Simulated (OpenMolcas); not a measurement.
# A workflow on B

Aim: a series of 9 runs (ROHF/cc-pVDZ, CASSCF(3,4)/cc-pVDZ, CASPT2(3,4)/cc-pVDZ, CASPT2[IPEA 0](3,4)/cc-pVDZ, SC-NEVPT2(3,4)/cc-pVDZ, PC-NEVPT2(3,4)/cc-pVDZ, MC-PDFT[tPBE](3,4)/cc-pVDZ, MC-PDFT[ftPBE](3,4)/cc-pVDZ, and more) of B. 

Program for the calculation: OpenMolcas 26.06.

70 further runs of the same task are left out: 70 set aside as unsound or not needed.

## Step 1: A single-point energy at ROHF/cc-pVDZ (run 1)

The input, step1.inp:

```
&GATEWAY
 BasLib=$CurrDir
 Coord
 1
 angstrom
 B        0.000000       0.000000       0.000000
 Basis=cc-pVDZ
 Group=NoSym

&SEWARD

&SCF
 UHF
 Spin=2
 PrOrbitals=1 2

&RASSCF
 FileOrb=$Project.UnaOrb
 Spin=2
 Nactel=1 0 0
 Inactive=2
 Ras2=1
 OutOrbitals=Canonical
 OrbListing=NoCore
```

The basis set cc-pVDZ is read from a file made from the Basis Set Exchange's data (not shown).

Started as:

```console
$ export MOLCAS_MEM=1860
$ pymolcas step1.inp > step1.log
```

The program printed:

```text
--- Start Module: gateway ---

                                              &GATEWAY

                       available to each process: 1.9 GB of memory, 1 thread

 Basis Set     1 Label: B.CC-PVDZ
 Basis set is read from library:.
 basistype.tbl is not found

++    Symmetry information:
      ---------------------

                    Character Table for C1

                             E
                    a        1  x, y, xy, Rz, z, xz, Ry, yz, Rx, I
--

++    Basis set information:
      ----------------------

      Basis set label: B.CC-PVDZ.........

      Electronic valence basis set:
      ------------------
      Associated Effective Charge   5.000000 au
      Associated Actual Charge      5.000000 au
      Nuclear Model: Point charge

      Shell  nPrim  nBasis  Cartesian Spherical Contaminant
         s       9       3        X
         p       4       2        X
         d       1       1                 X
--

++    Molecular structure info:
      -------------------------

                    ************************************************
                    **** Cartesian Coordinates / bohr, angstrom ****
                    ************************************************

     Center  Label                x              y              z                     x              y              z
        1      B1               0.000000       0.000000       0.000000              0.000000       0.000000       0.000000
--

            Nuclear Potential Energy              0.00000000 au

--- Stop Module: gateway /rc=_RC_ALL_IS_WELL_ ---

--- Start Module: seward ---

                                              &SEWARD

                       available to each process: 1.9 GB of memory, 1 thread

               SEWARD will generate:
                  Multipole Moment integrals up to order  2
                  Kinetic Energy integrals
                  Nuclear Attraction integrals (point charge)
                  One-Electron Hamiltonian integrals
                  Velocity integrals
                  Orbital angular momentum around (  0.0000   0.0000   0.0000 )
                  Velocity quadrupole around (  0.0000   0.0000   0.0000 )
                  Two-Electron Repulsion integrals

                   Integrals are discarded if absolute value <: 1.00E-14
                   Integral cutoff threshold is set to       <: 1.00E-16

            Nuclear Potential Energy              0.00000000 au

      Basis set specifications :
      Symmetry species         a
      Basis functions           14

--- Stop Module: seward /rc=_RC_ALL_IS_WELL_ ---

--- Start Module: scf ---

                                                &SCF

                       available to each process: 1.9 GB of memory, 1 thread

++    Input section:
      --------------

      Header of the integral files:

      Cartesian coordinates in angstrom:
      -----------------------------------------------------
      No.  Label        X            Y            Z
      -----------------------------------------------------
       1   B1         0.00000000   0.00000000   0.00000000
      -----------------------------------------------------
      Nuclear repulsion energy =    0.00000000
--

++    Orbital specifications:
      -----------------------

      Symmetry species               1
                                     a
      Frozen orbitals                0
      Occupied orbitals alpha        3
      Occupied orbitals beta         2
      Secondary orbitals alpha      11
      Secondary orbitals beta       12
      Deleted orbitals               0
      Total number of orbitals      14
      Number of basis functions     14
--

      Molecular charge                           0.000

++    Optimization specifications:
      ----------------------------

      SCF Algorithm: Conventional USCF
      D(i)-D(i-1) density differences are used
      Number of density matrices in core                 5
      Maximum number of NDDO SCF iterations            400
      Maximum number of HF SCF iterations              400
      Threshold for SCF energy change             1.00E-09
      Threshold for density matrix                1.00E-04
      Threshold for Fock matrix                   1.50E-04
      Threshold for linear dependence             1.00E-09
      Threshold at which DIIS is turned on        1.50E-01
      Maximum depth in the DIIS procedure                5
      Maximum depth in the BFGS Hessian update          30
      Threshold at which QNR/C2DIIS is turned on  7.50E-02
      Threshold for Norm(delta) (QNR/C2DIIS)      1.00E-03
      All orbitals punched on: UHFORB
--

      Input vectors read from INPORB
      Orbital file label: *Guess orbitals

++ Convergence information
                               UHF SCF        iterations: Energy and convergence statistics

[... 10 lines left out ...]
       Convergence after   7 Iterations
[... 3 lines left out ...]
 *                                             SCF/KS-DFT Program, Final results                                             *
 *                                                       Final Results                                                       *
[... 94 lines left out ...]
      Title: Natural orbitals
[... 27 lines left out ...]
      Dipole Moment (debye):
[... 30 lines left out ...]
      Nuclear repulsion energy =    0.00000000
[... 40 lines left out ...]
      highest root included in the CI            1
      max. size of the explicit Hamiltonian      1
--

++    Optimization specifications:
      ----------------------------

      RASSCF algorithm: Conventional
      Maximum number of macro iterations       200
      Maximum number of SX iterations          100
      Threshold for RASSCF energy            1.000E-08
      Threshold for max MO rotation          1.000E-01
      Threshold for max BLB element          1.000E-04
      Level shift parameter                  5.000E-01
      Make Quasi-Newton update
--

      The MO-coefficients are taken from the file:
      step1.UnaOrb
      Title:UHF natural orbitals

      Total molecular charge    0.00

      ************************************************************************************************************************
      *                                            Wave function control section                                             *
      ************************************************************************************************************************

                                         RASSCF iterations: Energy and convergence statistics
                                         ----------------------------------------------------

          iter iter root      energy       change     param      element    value   shift minimum  type update hh:mm:ss
 Nr of preliminary CI iterations:   1
        1   1    4    1   -24.52657220    0.00E+00  -3.05E-03    3   8 1  2.76E-03*  0.36   0.00    SX    NO    0:00:00
        2   1    4    1   -24.52658521   -1.30E-05* -1.58E-03    3   8 1  1.44E-03*  0.36   0.00    SX    NO    0:00:00
        3   1    4    1   -24.52658906   -3.84E-06* -8.59E-04    3   8 1  7.78E-04*  0.36   0.00    SX    NO    0:00:00
        4   1    4    1   -24.52659029   -1.23E-06* -4.79E-04    3   8 1  4.34E-04*  0.36   0.00    SX    NO    0:00:00
        5   1    4    1   -24.52659070   -4.09E-07* -6.54E-04    3   8 1  2.46E-04*  0.36   2.37    LS   YES    0:00:00
        6   1    4    1   -24.52659090   -2.05E-07*  1.58E-05    2   5 1 -4.19E-05   0.36   1.00    QN   YES    0:00:00
        7   1    3    1   -24.52659091   -1.07E-09   7.98E-06    2   5 1 -1.41E-05   0.36   1.51    QN   YES    0:00:00
      Convergence after  7 iterations
        8   1    3    1   -24.52659091   -1.39E-10   7.98E-06    1   4 1 -1.43E-07   0.36   1.51    QN   YES    0:00:00

      ************************************************************************************************************************
                                                      Wave function printout:
                       occupation of active orbitals, and spin coupling of open shells (u,d: Spin up or down)
      ************************************************************************************************************************

      Note: transformation to natural orbitals
      has been made, which may change the order of the CSFs.

      printout of CI-coefficients larger than  0.05 for root  1
      energy=     -24.526591
      conf/sym  1     Coeff  Weight
             1  u   1.00000 1.00000

      Natural orbitals and occupation numbers for root  1
      sym 1:   1.000000

      ************************************************************************************************************************
      *                                                    Final results                                                     *
      ************************************************************************************************************************

++    Final optimization conditions:
      ------------------------------

      Average CI energy                             -24.52659091
      RASSCF energy for state  1                    -24.52659091
      Super-CI energy                                -0.00000000
      RASSCF energy change                           -0.00000000
      Max change in MO coefficients              -2.810E-05
      Max non-diagonal density matrix element     7.977E-06
      Maximum BLB matrix element                 -1.426E-07
      (orbital pair   1,   4 in symmetry   1)
      Norm of electronic gradient            1.883E-07
--

      Final state energy(ies):
      ------------------------

::    RASSCF root number  1 Total energy:    -24.52659091

++    Molecular orbitals:
      -------------------

      All orbitals are eigenfunctions of the PT2 Fock matrix

      Molecular orbitals for symmetry species 1: a

      Orbital                 1         2         3         4         5
      Energy            -7.6949   -0.4939   -0.0838    0.0600    0.0600

     1 B1     1s         1.0000   -0.0000    0.0000    0.0000   -0.0000
[... 12 lines of this table left out ...]
    14 B1     3d2+      -0.0001   -0.0007    0.0000   -0.0000   -0.0000
--

      Von Neumann Entropy (Root   1) =  0.50000

      Mulliken population analysis for root number:  1
      -----------------------------------------------

++    Molecular charges:
      ------------------

      Mulliken charges per centre and basis function type
      ---------------------------------------------------

                B1
      1s       4.0000
      2px      0.0636
      2pz      0.6228
      2py      0.3136
      3d2+     0.0000
      3d1+     0.0000
      3d0      0.0000
      3d1-     0.0000
      3d2-     0.0000
      Total    5.0000

      N-E     -0.0000

      Total electronic charge=    5.000000

      Total            charge=   -0.000000
--

      Expectation values of various properties for root number:  1
      -----------------------------------------------------------

++    Molecular properties:
      ---------------------

      Charge (e):
                      =   -0.0000
      Dipole Moment (debye):
      Origin of the operator (angstrom)=    0.0000    0.0000    0.0000
                   X= -1.8602E-16               Y= -2.3774E-16               Z= -2.2232E-16           Total=  3.7490E-16
      Quadrupole Moment (debye*angstrom):
      Origin of the operator (angstrom)=    0.0000    0.0000    0.0000
                  XX= -6.1407E+00              XY=  4.6273E-01              XZ=  6.5210E-01              YY= -6.9602E+00
                  YZ= -1.4484E+00              ZZ= -7.9736E+00
      In traceless form (debye*angstrom)
                  XX=  1.3261E+00              XY=  6.9409E-01              XZ=  9.7815E-01              YY=  9.6954E-02
                  YZ= -2.1726E+00              ZZ= -1.4231E+00
--

      Mulliken spin population analysis for root number:  1
      ---------------------------------------------------

++    Molecular charges:
      ------------------

      Mulliken spin population per centre and basis function type
      ---------------------------------------------------

                B1
      1s       0.0000
      2px      0.0636
      2pz      0.6228
      2py      0.3136
      3d2+     0.0000
      3d1+     0.0000
      3d0      0.0000
      3d1-     0.0000
      3d2-     0.0000
      Total    1.0000

      Total electronic spin=    1.000000
--

      Canonical orbitals are written to the RASORB file
      Natural orbitals for root   1 are written to the RASORB.1 file
      Spin density orbitals for root   1 are written to the SPDORB.1 file

--- Stop Module: rasscf /rc=_RC_ALL_IS_WELL_ ---

.##################.
.# Happy landing! #.
.##################.

    Timing: Wall=2.60 User=2.10 System=0.48
```

It took 3 s on 1 thread of Intel Xeon Platinum 8259CL at 2.50GHz (Skylake/Cascade Lake), shared host; peak memory 0.37 GiB.

## Step 2: The B atom: a single-point energy at CASSCF(3,4)/cc-pVDZ (run 2)

The input, step2.input:

```
* B CASSCF

&gateway
  baslib = $CurrDir
  coord
  1
  angstrom
  B        0.000000       0.000000       0.000000
  basis = cc-pVDZ
  group = NoSym

&seward

&rasscf
  fileorb = $CurrDir/step1.RasOrb
  spin = 2
  nactel = 3 0 0
  inactive = 1
  ras2 = 4
  orblisting = NoCore
```

The basis set cc-pVDZ is read from a file made from the Basis Set Exchange's data (not shown).

Run the same way, it converges to -24.56036 Eh (log not shown).

Runs 3 to 8 aren't shown in full; the table further down has their settings and results.

## Step 3: The B atom: a single-point energy at MRCI(3,4)/cc-pVDZ (run 9)

The input, step9.inp:

```
&GATEWAY
 BasLib = $CurrDir
 Coord
 1
 angstrom
 B        0.000000       0.000000       0.000000
 Basis = cc-pVDZ
 Group = NoSym

&SEWARD

&RASSCF
 FileOrb = $CurrDir/step2.RasOrb
 Spin = 2
 Nactel = 3 0 0
 Inactive = 1
 Ras2 = 4
 OrbListing = NoCore

&MOTRA
 LumOrb
 Frozen = 1

&GUGA
 Electrons = 3
 Spin = 2
 Inactive = 0
 Active = 4
 CIAll = 1

&MRCI
 SDCI
```

The basis set cc-pVDZ is read from a file made from the Basis Set Exchange's data (not shown).

Run the same way, it converges to -24.58985 Eh (log not shown).

## Step 4: All runs side by side

```csv
run,level,active rule,inactive,energy (Eh),dipole moment (D) of the reference,wall time
1,ROHF/cc-pVDZ,–,–,-24.526591,0.00,3 s
2,"CASSCF(3,4)/cc-pVDZ",full valence,1,-24.560360,0.00,2.5 s
3,"CASPT2(3,4)/cc-pVDZ",full valence,1,-24.580946,0.00,2.3 s
4,"CASPT2[IPEA 0](3,4)/cc-pVDZ",full valence,1,-24.584235,0.00,2.3 s
5,"SC-NEVPT2(3,4)/cc-pVDZ",full valence,1,-24.581476,0.00,2.4 s
6,"PC-NEVPT2(3,4)/cc-pVDZ",full valence,1,-24.581538,0.00,2.3 s
7,"MC-PDFT[tPBE](3,4)/cc-pVDZ",full valence,1,-24.610646,0.00,2.4 s
8,"MC-PDFT[ftPBE](3,4)/cc-pVDZ",full valence,1,-24.620541,0.00,2.7 s
9,"MRCI(3,4)/cc-pVDZ",full valence,1,-24.589851,0.00,2.4 s
```

## Step 5: Outcome

```
                                     quantity         value
                  B atom, run 9: total energy  -24.58985 Eh
B atom, run 9: dipole moment (CASSCF density)        0.00 D
```

**Reading.** Below the ROHF energy at the same shape and in the same basis (cc-pVDZ): CASSCF(3,4) -33.8 mEh; CASPT2(3,4) -54.4 mEh; CASPT2[IPEA 0](3,4) -57.6 mEh; SC-NEVPT2(3,4) -54.9 mEh; PC-NEVPT2(3,4) -54.9 mEh; MRCI(3,4) -63.3 mEh. Active-space methods hold only the correlation inside their space unless a perturbation or CI step follows. All runs together took 22 s, the longest 3 s.
